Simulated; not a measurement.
Write a Python script for the program's Python interface that makes energies of removing a hydrogen of CH5BFNSi, SMILES BC1(F)N[SiH2]1. Settings (for the species named): B3LYP, def2-TZVP basis, multiplicity 1.

```json
{"atom": "B", "x (Å)": "-0.6688", "y (Å)": "0.4049", "z (Å)": "1.3376"}
{"atom": "C", "x (Å)": "0.0146", "y (Å)": "-0.5733", "z (Å)": "0.3407"}
{"atom": "F", "x (Å)": "0.4181", "y (Å)": "-1.7742", "z (Å)": "0.8459"}
{"atom": "N", "x (Å)": "-0.4974", "y (Å)": "-0.7135", "z (Å)": "-0.9635"}
{"atom": "Si", "x (Å)": "1.0648", "y (Å)": "0.1281", "z (Å)": "-0.9937"}
{"atom": "H", "x (Å)": "-0.1190", "y (Å)": "1.3663", "z (Å)": "1.8003"}
{"atom": "H", "x (Å)": "-1.8113", "y (Å)": "0.2590", "z (Å)": "1.6480"}
{"atom": "H", "x (Å)": "-1.2456", "y (Å)": "0.0362", "z (Å)": "-1.1530"}
{"atom": "H", "x (Å)": "2.0667", "y (Å)": "-0.7332", "z (Å)": "-1.5487"}
{"atom": "H", "x (Å)": "0.8612", "y (Å)": "1.5486", "z (Å)": "-1.3106"}
```

`run_bde.py`:
```python
'''Cost of removing each kind of hydrogen from CH5BFNSi, fragments frozen.'''

import dft as az
from ase import Atoms


def single_point(molecule, charge=0, unpaired=0):
    calc = (
        molecule.calculation()
        .basis(gaussian='def2-TZVP')
        .functional('b3lyp')
    )
    if charge:
        calc = calc.charge(charge)
    if unpaired:
        calc = calc.spin('collinear', total=unpaired)
    report = calc.run().report
    if report['published_state_doubts']:
        print('  doubts:', report['published_state_doubts'])
    return report['free_energy_ev']

def without(molecule, index):
    rest = az.Crystal.molecule()
    for i, site in enumerate(molecule.cartesian_sites):
        if i != index:
            rest = rest.atom(site.symbol, site.position_ang)
    return rest

atoms = Atoms(['B', 'C', 'F', 'N', 'Si', 'H', 'H', 'H', 'H', 'H'], positions=[
    (-0.6688, 0.4049, 1.3376),
    (0.0146, -0.5733, 0.3407),
    (0.4181, -1.7742, 0.8459),
    (-0.4974, -0.7135, -0.9635),
    (1.0648, 0.1281, -0.9937),
    (-0.119, 1.3663, 1.8003),
    (-1.8113, 0.259, 1.648),
    (-1.2456, 0.0362, -1.153),
    (2.0667, -0.7332, -1.5487),
    (0.8612, 1.5486, -1.3106),
])
ch5bfnsi = az.Crystal.molecule_from_ase(atoms)

whole = single_point(ch5bfnsi, 0)
hydrogen = single_point(az.Crystal.molecule().atom('H', (0, 0, 0)), 0, 1)
print(f'E(molecule) = {whole:.5f} eV, E(H) = {hydrogen:.5f} eV')
for index in [6, 7, 9]:
    radical = single_point(without(ch5bfnsi, index), 0, 1)
    print(f'H{index}: homolysis {(radical + hydrogen - whole):.3f} eV')
```

```console
$ python run_bde.py
E(molecule) = -13880.01418 eV, E(H) = -13.66431 eV
H6: homolysis 4.590 eV
H7: homolysis 4.191 eV
H9: homolysis 4.019 eV
```

Reading the output:
- Total energies depend on the basis set; only differences at equal settings carry meaning.
- The geometry is a force-field or estimated start, not a minimum of this method, and the basis set is short of its limit. All parts are taken at fixed geometry, without zero-point energy.
- b3lyp holds the VWN-RPA fit, as in Gaussian; the form of ORCA and Turbomole is b3lyp5.
- Run time: 70 s on 1 thread of Arm Neoverse V1 (shared host), peak memory 0.55 GiB.
